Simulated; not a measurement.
# N started on an O site in rutile SnO2, 72 atoms, charge −1

Wanted: geometry, formation energy and gap levels of the defect, compared across PBEsol and HSE06.

All numbers are computed with an electronic-structure code (PAW, plane waves).

## Step 1: The system as built

72 atoms (24 Sn, 47 O, 1 N); a = 9.538 Å, b = 9.538 Å, c = 9.636 Å, α = 90.00°, β = 90.00°, γ = 90.00°. All atoms were shaken off their sites by about 0.02 Å along each axis. Defect site 1: (0.597, 0.403, 0.500).

Steps to follow: (2) PBEsol relaxation at the single k point (¼, ¼, ¼), on 1 × NVIDIA GB200 with 8 threads of Arm Neoverse-V2; (3) HSE06 single point at the single k point (¼, ¼, ¼), on 1 × NVIDIA GB200 with 8 threads of Arm Neoverse-V2.

## Step 2: Relaxing the atoms with PBEsol

File in.yaml:

```yaml
crystal:
  lattice:
    - [9.538092, 0.000000, 0.000000]
    - [0.000000, 9.538092, 0.000000]
    - [0.000000, 0.000000, 9.636303]
  atoms:
    - { symbol: Sn, position: [0.998927, 0.002162, 0.997766] }
    - { symbol: Sn, position: [0.002662, 0.997639, 0.331966] }
    - { symbol: Sn, position: [0.999950, 0.998074, 0.664622] }
    - { symbol: Sn, position: [0.998550, 0.500023, 0.001632] }
    - { symbol: Sn, position: [0.999155, 0.497768, 0.335085] }
    - { symbol: Sn, position: [0.002993, 0.500846, 0.669216] }
    - { symbol: Sn, position: [0.498449, 0.001123, 0.000765] }
    - { symbol: Sn, position: [0.500017, 0.999663, 0.333114] }
    - { symbol: Sn, position: [0.499708, 0.998953, 0.666401] }
    - { symbol: Sn, position: [0.501186, 0.498814, 0.000708] }
    - { symbol: Sn, position: [0.502286, 0.500727, 0.333819] }
    - { symbol: Sn, position: [0.499962, 0.502726, 0.667219] }
    - { symbol: Sn, position: [0.250293, 0.252265, 0.169029] }
    - { symbol: Sn, position: [0.250698, 0.247612, 0.499951] }
    - { symbol: Sn, position: [0.247432, 0.248081, 0.834969] }
    - { symbol: Sn, position: [0.245679, 0.748853, 0.168634] }
    - { symbol: Sn, position: [0.252192, 0.752605, 0.498892] }
    - { symbol: Sn, position: [0.252698, 0.752296, 0.833228] }
    - { symbol: Sn, position: [0.754072, 0.250785, 0.163652] }
    - { symbol: Sn, position: [0.749333, 0.252670, 0.499670] }
    - { symbol: Sn, position: [0.752132, 0.254031, 0.831904] }
    - { symbol: Sn, position: [0.749723, 0.752554, 0.167012] }
    - { symbol: Sn, position: [0.749323, 0.750217, 0.502305] }
    - { symbol: Sn, position: [0.750917, 0.748538, 0.833084] }
    - { symbol: O, position: [0.151675, 0.153998, 0.997004] }
    - { symbol: O, position: [0.152031, 0.151067, 0.336086] }
    - { symbol: O, position: [0.151669, 0.152771, 0.668128] }
    - { symbol: O, position: [0.154403, 0.653763, 0.997233] }
    - { symbol: O, position: [0.155759, 0.653112, 0.336893] }
    - { symbol: O, position: [0.150837, 0.655281, 0.663609] }
    - { symbol: O, position: [0.652254, 0.155907, 0.999591] }
    - { symbol: O, position: [0.652811, 0.157948, 0.334043] }
    - { symbol: O, position: [0.650250, 0.154620, 0.666621] }
    - { symbol: O, position: [0.652379, 0.653403, 0.000717] }
    - { symbol: O, position: [0.653894, 0.651086, 0.334513] }
    - { symbol: O, position: [0.655910, 0.654312, 0.667266] }
    - { symbol: O, position: [0.345617, 0.349161, 0.001338] }
    - { symbol: O, position: [0.346887, 0.349644, 0.334058] }
    - { symbol: O, position: [0.347508, 0.349892, 0.665515] }
    - { symbol: O, position: [0.347131, 0.844360, 0.998978] }
    - { symbol: O, position: [0.349096, 0.847622, 0.334703] }
    - { symbol: O, position: [0.350115, 0.848139, 0.665713] }
    - { symbol: O, position: [0.846756, 0.345493, 0.999421] }
    - { symbol: O, position: [0.848688, 0.348774, 0.332805] }
    - { symbol: O, position: [0.847334, 0.346763, 0.664707] }
    - { symbol: O, position: [0.849540, 0.848216, 0.003735] }
    - { symbol: O, position: [0.846186, 0.845984, 0.333481] }
    - { symbol: O, position: [0.843401, 0.845663, 0.665684] }
    - { symbol: O, position: [0.096126, 0.402405, 0.165034] }
    - { symbol: O, position: [0.096866, 0.403417, 0.499559] }
    - { symbol: O, position: [0.099164, 0.406816, 0.832009] }
    - { symbol: O, position: [0.095797, 0.904873, 0.167834] }
    - { symbol: O, position: [0.098667, 0.903994, 0.497978] }
    - { symbol: O, position: [0.094992, 0.905899, 0.831223] }
    - { symbol: O, position: [0.596942, 0.399581, 0.164380] }
    - { symbol: O, position: [0.599708, 0.401580, 0.836794] }
    - { symbol: O, position: [0.598355, 0.904163, 0.165433] }
    - { symbol: O, position: [0.600579, 0.899506, 0.503256] }
    - { symbol: O, position: [0.599586, 0.904710, 0.833376] }
    - { symbol: O, position: [0.404075, 0.096645, 0.166475] }
    - { symbol: O, position: [0.402677, 0.095776, 0.500199] }
    - { symbol: O, position: [0.403968, 0.098192, 0.829876] }
    - { symbol: O, position: [0.404039, 0.597551, 0.167904] }
    - { symbol: O, position: [0.399300, 0.595738, 0.503190] }
    - { symbol: O, position: [0.399713, 0.596411, 0.835143] }
    - { symbol: O, position: [0.900879, 0.099070, 0.167699] }
    - { symbol: O, position: [0.902402, 0.092932, 0.502751] }
    - { symbol: O, position: [0.905164, 0.097126, 0.833864] }
    - { symbol: O, position: [0.903580, 0.597328, 0.166256] }
    - { symbol: O, position: [0.900147, 0.597854, 0.497969] }
    - { symbol: O, position: [0.903472, 0.595826, 0.834411] }
    - { symbol: N, position: [0.594619, 0.404414, 0.500838] }
  symmetry: { detect: false }
kpoints:
  mp_grid: { grid: [1, 1, 1], shift: [0.25, 0.25, 0.25] }
hamiltonian:
  xc: pbesol
total_charge: -1
scf:
  occupations: { method: fermi_dirac, width: 0.01 }
relax:
  f_tol: 0.03
  max_steps: 80
  escape_saddle: false
  adjacent_minimum: "off"
output:
  forces: true
  eigenvalues: true
  populations: true
  charged_corrections: { epsilon: 12 }
```

Run with:

```sh
$ dft run in.yaml --threads 8 --pin off --max-ram 118750MiB --runs-dir r --events-out ev --progress --plain --backend cuda --devices 0, --max-vram 170GiB
```

Further steps of the session: Single point with HSE06.

**Question.** What will these runs give? Wanted: for each run, formation energy; host gap; top filled to lowest empty.

**Answer**, as computed:

```
             level         time  formation energy (eV)  host gap (eV)  top filled to lowest empty (eV)
PBEsol, relaxation  5.2 s (GPU)                   5.66           0.90                             1.17
             HSE06   19 s (GPU)                   7.08           2.77                             2.51
```

```
     quantity                             value
   relaxation  5 recorded steps, 0.92 eV gained
largest shift                      0.11 Å (O32)
```

**Reading.** The relaxation lowers the energy by 0.92 eV; the largest shift is 0.11 Å (O32). The formation energy at E_F = VBM goes from 5.66 eV (PBEsol) to 7.08 eV (HSE06), as the host gap goes from 0.90 to 2.77 eV. The reservoirs are the elements' reference phases; where the defect changes the composition, the value depends on that choice. HSE06 puts 3 localised levels over 0.1 eV inside the gap, at 0.11 (filled), 0.15 (filled), 1.42 (filled) eV, the tightest of them shared by about 2 atoms. Those within 0.2 eV of an edge lie within the error of lining up the edges. The host's edges were read at Γ, so band-like levels at this k point need not coincide with them. Finite-cell errors of some tenths of an eV remain in such numbers. The dielectric constant of 12 in the correction is an assumed value.
